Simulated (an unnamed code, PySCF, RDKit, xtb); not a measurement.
**Isomers of CH4FNO2W, a sample narrowed down**

A sample of isomers of CH4FNO2W is drawn. Aim: find which of them has the lowest free energy at 298.15 K, then its properties. The sample is small against all isomers, and the most stable one of this formula need not be in it. One structure proposed beforehand is put among the starts (marked given), to see whether the search confirms or beats it.

Plan: many cheap relaxations first (GFN2-xTB), then density-functional screening, relaxation at PBE0-D4/def2-SVP, vibrations (at GFN2-xTB) and a final energy. The numbers are computed, not measured.

1 further run of the same task is left out (set aside as unsound or not needed).

**1. Possible bonding patterns**

Isomers were drawn by moving bonds and hydrogen atoms under normal valences; this is a sample, not all of them. O–O, O–halogen and N–halogen bonds and N–N–N chains are not drawn. That gives 1 candidate.

| label | SMILES | spin |
| --- | --- | --- |
| c440 | C[N]=[W](=[O])([OH])[F] | singlet |

Candidates are built by distance geometry, with a force field where one applies, in up to four conformers (letters a to d). 6 more come from a given structure, shaken or with two atoms exchanged.

**2. Search with GFN2-xTB**

All 10 starts are relaxed the same way. One of them, c510 (given structure with two atoms exchanged), in full:

start.xyz

```xyz
10
c510
C      1.353770     1.619940    -1.381350
F     -1.008240     2.537780     0.238300
N     -0.129650    -0.306200     0.466660
O     -1.349330     0.662920    -1.957550
O     -0.184890    -1.562610     1.149540
W     -0.289240     1.048330    -0.698460
H      0.808660    -2.022930     1.198940
H     -0.868850    -2.256080     0.642920
H     -0.535070    -1.421270     2.177990
H      2.202840     1.700120    -1.836990
```

On the command line:

```sh
$ xtb start.xyz --gfn 2 --opt
```

Log (excerpt; [...] marks lines left out):

```text
* xtb version 6.7.1
[...]
          :  # basis functions                  34          :
[...]
          :  # electrons                        38          :
[...]
          :  Hamiltonian                  GFN2-xTB          :
[...]
          :  net charge                          0          :
          :  unpaired electrons                  0          :
[...]
   *** convergence criteria satisfied after 38 iterations ***
[...]
   *** GEOMETRY OPTIMIZATION CONVERGED AFTER 54 ITERATIONS ***
[...]
   *** convergence criteria satisfied after 4 iterations ***
[...]
         ::                     SUMMARY                     ::
         :::::::::::::::::::::::::::::::::::::::::::::::::::::
         :: total energy             -22.332406732056 Eh    ::
         :: gradient norm              0.000807383852 Eh/a0 ::
         :: HOMO-LUMO gap              0.066573495646 eV    ::
         ::.................................................::
         :: SCC energy               -22.447626317769 Eh    ::
         :: -> isotropic ES           -0.016425563037 Eh    ::
         :: -> anisotropic ES         -0.003433928866 Eh    ::
         :: -> anisotropic XC          0.005511186597 Eh    ::
         :: -> dispersion             -0.006538962484 Eh    ::
         :: repulsion energy           0.115219585712 Eh    ::
         :: add. restraining           0.000000000000 Eh    ::
         :: total charge               0.000000000826 e     ::
         :::::::::::::::::::::::::::::::::::::::::::::::::::::
[...]
        19        1.5922           -0.3648451              -9.9279 (HOMO)
        20        0.4583           -0.3623985              -9.8614 (LUMO)
[...]
     #   Z          covCN         q      C6AA      α(0)
     1   6          2.785    -0.217    33.771     9.519
     2   9          0.758    -0.344    12.833     4.231
     3   7          0.884    -0.452    32.056     8.205
     4   8          0.830    -0.558    25.124     6.720
     5   8          1.669    -0.469    22.234     6.366
     6  74          3.472     1.131   384.451    43.245
     7   1          0.923     0.104     1.749     2.068
     8   1          0.804     0.358     0.569     1.185
     9   1          0.804     0.357     0.571     1.187
    10   1          0.923     0.090     1.882     2.145
[...]
     #   Z sym  total        # sym  WBO       # sym  WBO       # sym  WBO
 ---------------------------------------------------------------------------
     1   6      3.460 --     6      1.209     7      0.914    10      0.901
                             3      0.298
     2   9      1.119 --     6      0.957
     3   7      2.456 --     6      1.970     1      0.298
     4   8      2.248 --     6      1.982
     5   8      2.108 --     9      0.839     8      0.833     6      0.288
     6  74      6.597 --     4      1.982     3      1.970     1      1.209
                             2      0.957     5      0.288
     7   1      0.988 --     1      0.914
     8   1      0.872 --     5      0.833
     9   1      0.872 --     5      0.839
    10   1      0.992 --     1      0.901
 ---------------------------------------------------------------------------
[...]
molecular dipole:
                 x           y           z       tot (Debye)
 q only:        1.172      -1.298       0.302
   full:        0.969      -0.342      -0.529       2.938
molecular quadrupole (traceless):
[...]
          | TOTAL ENERGY              -22.332406732056 Eh   |
          | GRADIENT NORM               0.000807383852 Eh/α |
          | HOMO-LUMO GAP               0.066573495646 eV   |
           -------------------------------------------------
[...]
```

**3. What the search left**

9 of the 10 relaxations converged; 4 ended on a minimum already found. 5 distinct structures remain:

| label | start | SMILES after | spin | energy (kcal/mol) | note |
| --- | --- | --- | --- | --- | --- |
| c440d | drawn | C[N]=[W](=[O])([OH])[F] | singlet | 0.0 |  |
| c788 | altered | [CH3][O][W]([N])([OH])[F] ‡ | singlet | 49.6 |  |
| c516 | altered | [NH2][C][W]([OH])([OH])[F] ‡ | triplet | 71.5 |  |
| c510 | altered | [CH2][W]([N])([O])[F].[OH2] ‡ | singlet | 101.2 | loosely bound |
| c541 | altered | [CH3][F].[N][W]([O])[OH] ‡ | triplet | 124.9 | loosely bound |

‡ marks the bonded skeleton alone, with all bonds drawn single: no Lewis structure was assigned that passes a check against the bond lengths.

GFN2-xTB has no spin polarisation, so it can't rank spin states and is rough for open shells.

**4. Second filter: single points**

A choice of the minima (the low ones first, few conformers of a pattern, up to a cap) and the lowest that fell apart get a single point at r2SCAN-D4/def2-SVP on the tight-binding geometry. The lowest singlets are also tried as triplets at the same geometry (label ending in t). The first, c440d:

input.yaml

```yaml
crystal:
  periodic: [false, false, false]
  atoms:
    - {symbol: C, position_ang: [-0.252371, -2.701776, 1.196246]}
    - {symbol: F, position_ang: [-4.153831, -1.010197, 0.725150]}
    - {symbol: "N", position_ang: [-1.281389, -1.818804, 0.739207]}
    - {symbol: O, position_ang: [-2.742367, -1.641256, -1.737017]}
    - {symbol: O, position_ang: [-2.109161, 0.887739, -0.403382]}
    - {symbol: W, position_ang: [-2.508726, -0.930724, -0.221165]}
    - {symbol: H, position_ang: [0.636771, -2.139490, 1.505698]}
    - {symbol: H, position_ang: [-0.601476, -3.273878, 2.062169]}
    - {symbol: H, position_ang: [0.036515, -3.410032, 0.408078]}
    - {symbol: H, position_ang: [-1.704146, 1.739544, -0.616131]}
basis:
  gaussian:
    orbitals: def2-SVP
hamiltonian:
  xc: {name: r2SCAN}
  dispersion: d4
scf:
  lower_state_search: off
output: {orbitals: {seedname: orbitals}}
```

On the command line:

```sh
$ dft run input.yaml --threads 2 --pin off --max-ram 5220MiB --events-out events.jsonl --progress --plain --runs-dir runs
```

Log (excerpt; [...] marks lines left out):

```text
Warning: RAYON_NUM_THREADS=2 ignored (pool sized by the plan → 2); use --threads N
Functional definition: r2SCAN
  name "r2SCAN"
[...]
1303 factors; their error is unknown
[...]
mean field -11222.64142555 eV, -412.4244654095 hartree, gradient 4.0e-6 eV, S^2 0.000000; 0 other end points of the search recorded, 0 dependent functions left out
reference -11222.64144858 eV, -412.4244662556 hartree; 28, 28 occupied and 94, 94 virtual orbitals, 1303 factors
Total energy: -11222.69531925 eV, -412.4264459663 hartree
Checks for a lower state left out: stability, starts, cluster_reference, orbital_swaps, neighbouring_geometries, increment
```

It took 3 s on 2 threads of Arm Neoverse V1, shared host; peak memory 0.15 GiB.

Relative energies in kcal/mol, each column from its lowest structure that stays in one piece:

| label | SMILES | spin | GFN2-xTB | r2SCAN-D4/def2-SVP |
| --- | --- | --- | --- | --- |
| c440d | C[N]=[W](=[O])([OH])[F] | singlet | 0.0 | 0.0 |
| c788 | [CH3][O][W]([N])([OH])[F] ‡ | singlet | 49.6 | 21.0 |
| c516 | [NH2][C][W]([OH])([OH])[F] ‡ | triplet | 71.5 | 83.0 |
| c440dt | C[N]=[W](=[O])([OH])[F] | triplet | – | 83.9 |
| c510t | [CH2][W]([N])([O])[F].[OH2] ‡ | triplet | – | 109.6 |
| c788t | [CH3][O][W]([N])([OH])[F] ‡ | triplet | – | 115.1 |
| c510 | [CH2][W]([N])([O])[F].[OH2] ‡ | singlet | 101.2 | 121.5 |

‡ marks the bonded skeleton alone, with all bonds drawn single: no Lewis structure was assigned that passes a check against the bond lengths.

**5. Third filter: density-functional geometries**

3 candidates are relaxed at PBE0-D4/def2-SVP (chosen among the lowest in one piece, with other spins of them). The first, c440d:

input.yaml, as its differences from that of step 4:

```diff
@@ -14,9 +14,5 @@
 basis:
-  gaussian:
-    orbitals: def2-SVP
-hamiltonian:
-  xc: {name: r2SCAN}
-  dispersion: d4
-scf:
-  lower_state_search: off
-output: {orbitals: {seedname: orbitals}}
+  gaussian: {orbitals: def2-SVP}
+hamiltonian: {xc: pbe0, dispersion: d4}
+scf: {lower_state_search: "off"}
+relax: {f_tol: 0.006}
```

On the command line:

```sh
$ dft run input.yaml --threads 2 --pin off --max-ram 5220MiB --events-out events.jsonl --progress --plain --runs-dir runs
```

Log (excerpt; [...] marks lines left out):

```text
Warning: RAYON_NUM_THREADS=2 ignored (pool sized by the plan → 2); use --threads N
[...]
Functional definition: PBE0
  name "PBE0"
[...]
1312 factors; integrals over basis functions are off by at most 2.3e-4 eV
[...]
mean field -11215.58857760 eV, -412.1652780278 hartree, gradient 4.9e-6 eV, S^2 0.000000; 0 other end points of the search recorded, 0 dependent functions left out
[...]
reference -11215.58862787 eV, -412.1652798753 hartree; 28, 28 occupied and 94, 94 virtual orbitals, 1312 factors
relax step   1: F+E_penalty+E_count = -11215.77441727 eV  Δ(F+E_penalty+E_count) = +0.000e0 eV  max|allowed force component| = 2.528e0 eV/Å  Δτ_max = 0.0000 Å  (19 SCF iters, accepted)
[...]
relax step   5: F+E_penalty+E_count = -11216.00901130 eV  Δ(F+E_penalty+E_count) = -6.704e-3 eV  max|allowed force component| = 1.406e0 eV/Å  Δτ_max = 0.1943 Å  (29 SCF iters, accepted)
[...]
Atom 1 at    -4.232649    -1.133203     0.729013 Å, force    -0.000075    -0.000034    -0.000133 eV/Å
Atom 2 at    -1.349363    -1.627645     0.804631 Å, force     0.000557     0.000362     0.000634 eV/Å
Atom 3 at    -2.617788    -1.822957    -1.645325 Å, force     0.000032     0.000064     0.000638 eV/Å
Atom 4 at    -2.111346     0.847296    -0.559688 Å, force     0.000312     0.000637     0.000114 eV/Å
Atom 5 at    -2.601426    -0.936935    -0.187878 Å, force    -0.000727    -0.000654    -0.001025 eV/Å
Atom 6 at     0.618534    -2.018951     1.348348 Å, force    -0.000165     0.000122    -0.000098 eV/Å
Atom 7 at    -0.590607    -3.145883     2.004196 Å, force     0.000170     0.000072     0.000064 eV/Å
Atom 8 at    -0.124431    -3.245542     0.278152 Å, force    -0.000102     0.000128    -0.000143 eV/Å
Atom 9 at    -1.352134     1.336730    -0.228074 Å, force    -0.000050     0.000076    -0.000054 eV/Å
Dipole moment:     0.635471     0.240101     0.411463 e Å
Checks for a lower state left out: stability, starts, cluster_reference, orbital_swaps, neighbouring_geometries, increment
```

Wall time 57 s (2 threads of Arm Neoverse V1, shared host); peak memory 0.26 GiB.

Energy change by step (eV): 0.0000, -0.1719, -0.1933, -0.2279, -0.2346, -0.2730, -0.2858, -0.2936, -0.2991, -0.3001, -0.3003, -0.3003, -0.3004, -0.3004, -0.3004, -0.3004.

After the run. Bond lengths: C1–N3 1.419 Å, F2–W6 1.882 Å, N3–W6 1.741 Å, O4–W6 1.706 Å, O5–W6 1.887 Å, C1–H7 1.103 Å, C1–H8 1.103 Å, C1–H9 1.105 Å, O5–H10 0.962 Å. Some angles: C1–N3–W6 154.9°, F2–W6–N3 107.7°, F2–W6–O4 110.7°, F2–W6–O5 114.8°, N3–W6–O4 106.7°, N3–W6–O5 107.5°, O4–W6–O5 109.0°, N3–C1–H7 110.4°, N3–C1–H8 110.4°, N3–C1–H9 111.8°.

**6. After refinement**

| label | spin | r2SCAN-D4/def2-SVP (kcal/mol) | PBE0-D4/def2-SVP, relaxed (kcal/mol) | time |
| --- | --- | --- | --- | --- |
| c440d | singlet | 0.0 | 0.0 | 57 s |
| c788 | singlet | 21.0 | 21.3 | 29 s |
| c516 | triplet | 83.0 | 76.6 | 3.4 min |

c440d: Bond lengths: C1–N3 1.419 Å, F2–W6 1.882 Å, N3–W6 1.741 Å, O4–W6 1.706 Å, O5–W6 1.887 Å, C1–H7 1.103 Å, C1–H8 1.103 Å, C1–H9 1.105 Å, O5–H10 0.962 Å. Some angles: C1–N3–W6 154.9°, F2–W6–N3 107.7°, F2–W6–O4 110.7°, F2–W6–O5 114.8°, N3–W6–O4 106.7°, N3–W6–O5 107.5°, O4–W6–O5 109.0°, N3–C1–H7 110.4°, N3–C1–H8 110.4°, N3–C1–H9 111.8°.

c788: Bond lengths: C1–O4 1.405 Å, F2–W6 1.883 Å, N3–W6 1.662 Å, O4–W6 1.864 Å, O5–W6 1.887 Å, C1–H7 1.101 Å, C1–H8 1.103 Å, C1–H9 1.101 Å, O5–H10 0.964 Å. Some angles: C1–O4–W6 134.5°, F2–W6–N3 105.7°, F2–W6–O4 114.7°, F2–W6–O5 115.7°, N3–W6–O4 102.9°, N3–W6–O5 104.5°, O4–W6–O5 111.7°, O4–C1–H7 109.4°, O4–C1–H8 110.7°, O4–C1–H9 109.3°.

c516: Bond lengths: C1–N3 1.306 Å, C1–W6 1.858 Å, F2–W6 1.931 Å, O4–W6 1.894 Å, O5–W6 1.920 Å, N3–H7 1.019 Å, O4–H8 0.961 Å, N3–H9 1.018 Å, O5–H10 0.971 Å. Some angles: N3–C1–W6 165.6°, C1–W6–F2 114.4°, C1–W6–O4 110.4°, C1–W6–O5 106.4°, F2–W6–O4 120.5°, F2–W6–O5 81.3°, O4–W6–O5 120.5°, C1–N3–H7 122.2°, C1–N3–H9 122.0°, W6–O4–H8 129.1°.

**7. Vibrations and thermal terms**

The lowest few in one piece go on as finalists. In this search the thermal terms come from GFN2-xTB at its own nearest minimum. The first, c440d:

start.xyz

```xyz
10
c440d
C     -0.318970    -2.551784     1.115477
F     -4.232649    -1.133203     0.729013
N     -1.349363    -1.627645     0.804631
O     -2.617788    -1.822957    -1.645325
O     -2.111346     0.847296    -0.559688
W     -2.601426    -0.936935    -0.187878
H      0.618534    -2.018951     1.348348
H     -0.590607    -3.145883     2.004196
H     -0.124431    -3.245542     0.278152
H     -1.352134     1.336730    -0.228074
```

On the command line:

```sh
$ xtb start.xyz --gfn 2 --ohess tight
```

Log (excerpt; [...] marks lines left out):

```text
* xtb version 6.7.1
[...]
          :  # basis functions                  34          :
[...]
          :  # electrons                        38          :
[...]
          :  Hamiltonian                  GFN2-xTB          :
[...]
          :  net charge                          0          :
          :  unpaired electrons                  0          :
[...]
   *** convergence criteria satisfied after 25 iterations ***
[...]
   *** GEOMETRY OPTIMIZATION CONVERGED AFTER 20 ITERATIONS ***
[...]
   *** convergence criteria satisfied after 3 iterations ***
[...]
         ::                     SUMMARY                     ::
         :::::::::::::::::::::::::::::::::::::::::::::::::::::
         :: total energy             -22.493733506197 Eh    ::
         :: gradient norm              0.000216244083 Eh/a0 ::
         :: HOMO-LUMO gap              2.579442572678 eV    ::
         ::.................................................::
         :: SCC energy               -22.623512531407 Eh    ::
         :: -> isotropic ES           -0.010805136731 Eh    ::
         :: -> anisotropic ES          0.007282913847 Eh    ::
         :: -> anisotropic XC          0.006244531333 Eh    ::
         :: -> dispersion             -0.006007262719 Eh    ::
         :: repulsion energy           0.129779025211 Eh    ::
         :: add. restraining           0.000000000000 Eh    ::
         :: total charge              -0.000000000000 e     ::
         :::::::::::::::::::::::::::::::::::::::::::::::::::::
[...]
        19        2.0000           -0.3583729              -9.7518 (HOMO)
        20                         -0.2635803              -7.1724 (LUMO)
[...]
molecular dipole:
                 x           y           z       tot (Debye)
 q only:        1.225       0.942       0.570
   full:        0.471       1.800       0.643       5.004
molecular quadrupole (traceless):
[...]
          | TOTAL ENERGY              -22.493733506194 Eh   |
          | TOTAL ENTHALPY            -22.427880344179 Eh   |
          | TOTAL FREE ENERGY         -22.473595452147 Eh   |
          | GRADIENT NORM               0.000216291721 Eh/α |
[...]
```

**8. Zero-point energy and free-energy terms**

As xtb prints them, at 298.15 K, with its own treatment of low modes:

| label | SMILES | spin | lowest mode (cm⁻¹) | zero-point (kcal/mol) | G − E (kcal/mol) |
| --- | --- | --- | --- | --- | --- |
| c440d | C[N]=[W](=[O])([OH])[F] | singlet | 46 | 34.9 | 12.6 |
| c788 | [CH3][O][W]([N])([OH])[F] ‡ | singlet | 72 | 34.6 | 12.3 |
| c516 | [NH2][C][W]([OH])([OH])[F] ‡ | triplet | 63 | 33.6 | 11.2 |

‡ marks the bonded skeleton alone, with all bonds drawn single: no Lewis structure was assigned that passes a check against the bond lengths.

**9. Energies at the top level**

Each finalist gets a single point at CCSD(T)/def2-SVP.

c440d, CCSD(T)/def2-SVP:

input.yaml

```yaml
basis:
  gaussian:
    orbitals: def2-SVP
crystal:
  periodic: [false, false, false]
  atoms:
    - symbol: C
      position_ang: [-0.318970, -2.551784, 1.115477]
    - symbol: F
      position_ang: [-4.232649, -1.133203, 0.729013]
    - symbol: N
      position_ang: [-1.349363, -1.627645, 0.804631]
    - symbol: O
      position_ang: [-2.617788, -1.822957, -1.645325]
    - symbol: O
      position_ang: [-2.111346, 0.847296, -0.559688]
    - symbol: W
      position_ang: [-2.601426, -0.936935, -0.187878]
    - symbol: H
      position_ang: [0.618534, -2.018951, 1.348348]
    - symbol: H
      position_ang: [-0.590607, -3.145883, 2.004196]
    - symbol: H
      position_ang: [-0.124431, -3.245542, 0.278152]
    - symbol: H
      position_ang: [-1.352134, 1.336730, -0.228074]
correlation:
  method: ccsd_t
  frozen_orbitals: {C: 1, W: 0, H: 0, "N": 1, O: 1, F: 1}
```

On the command line:

```sh
$ dft run input.yaml --threads 2 --pin off --max-ram 5220MiB --events-out events.jsonl --progress --plain --runs-dir runs
```

Log (excerpt; [...] marks lines left out):

```text
Warning: RAYON_NUM_THREADS=2 ignored (pool sized by the plan → 2); use --threads N
Functional definition: HF
  name "HF"
[...]
1194 factors; integrals over basis functions are off by at most 1.4e-3 eV
[...]
mean field -11157.48378274 eV, -410.0299662015 hartree, gradient 3.0e-6 eV, S^2 0.000000; 0 other end points of the search recorded, 0 dependent functions left out
5 core orbitals not correlated: weight in the atoms' cores, before any rotation towards them, 1.000 or more for the frozen orbitals, at most 0.000 for the correlated occupied ones
reference -11157.48378274 eV, -410.0299662015 hartree; 23, 23 occupied and 94, 94 virtual orbitals, 1194 factors
second order -34.48833432 eV of doubles, -0.00000000 eV of singles
cycle   1  -31.41766638 eV  change     3.1e0 eV  update   2.8e-1
[...]
cycle  13  -33.39298455 eV  change   -4.7e-5 eV  update   6.2e-6
perturbative correction -1.44432395 eV, -0.0530779260 hartree
Total energy: -11192.32109123 eV, -411.3102136751 hartree
```

It took 45 s on 2 threads of Arm Neoverse V1, shared host; peak memory 0.91 GiB.

**10. c440d at MP2/def2-TZVPP**

input.yaml

```yaml
crystal:
  periodic: [false, false, false]
  atoms:
    - {symbol: C, position_ang: [-0.318970, -2.551784, 1.115477]}
    - {symbol: F, position_ang: [-4.232649, -1.133203, 0.729013]}
    - {symbol: "N", position_ang: [-1.349363, -1.627645, 0.804631]}
    - {symbol: O, position_ang: [-2.617788, -1.822957, -1.645325]}
    - {symbol: O, position_ang: [-2.111346, 0.847296, -0.559688]}
    - {symbol: W, position_ang: [-2.601426, -0.936935, -0.187878]}
    - {symbol: H, position_ang: [0.618534, -2.018951, 1.348348]}
    - {symbol: H, position_ang: [-0.590607, -3.145883, 2.004196]}
    - {symbol: H, position_ang: [-0.124431, -3.245542, 0.278152]}
    - {symbol: H, position_ang: [-1.352134, 1.336730, -0.228074]}
basis:
  gaussian:
    orbitals: def2-TZVPP
magnetization:
  spin_polarized: false
correlation:
  method: mp2
  frozen_orbitals: {C: 1, W: 0, H: 0, "N": 1, O: 1, F: 1}
```

On the command line:

```sh
$ dft run input.yaml --threads 2 --pin off --max-ram 5220MiB --events-out events.jsonl --progress --plain --runs-dir runs
```

Log:

```text
Warning: RAYON_NUM_THREADS=2 ignored (pool sized by the plan → 2); use --threads N
Functional definition: HF
  name "HF"
  exchange = exact_x
  correlation = 0
1699 factors; integrals over basis functions are off by at most 9.2e-4 eV
mean field evaluation 1: about -11157.6235 eV, gradient 8.2e1 eV
mean field evaluation 2: about -11157.9347 eV, gradient 8.2e1 eV
mean field evaluation 4: about -11169.7953 eV, gradient 1.2e1 eV
mean field evaluation 8: about -11170.1175 eV, gradient 1.3e0 eV
mean field evaluation 16: about -11170.1232 eV, gradient 1.8e-6 eV
mean field -11170.12318166 eV, -410.4944555447 hartree, gradient 1.9e-6 eV, S^2 0.000000; 0 other end points of the search recorded, 0 dependent functions left out
5 core orbitals not correlated: weight in the atoms' cores, before any rotation towards them, 1.000 or more for the frozen orbitals, at most 0.000 for the correlated occupied ones
reference -11170.12318166 eV, -410.4944555447 hartree; 23, 23 occupied and 239, 239 virtual orbitals, 1699 factors
second order -44.35942845 eV of doubles, -0.00000000 eV of singles
Total energy: -11214.48261011 eV, -412.1246344723 hartree
```

Wall time 9.3 s (2 threads of Arm Neoverse V1, shared host); peak memory 0.7 GiB.

(Part 1 of 2 ends here.)
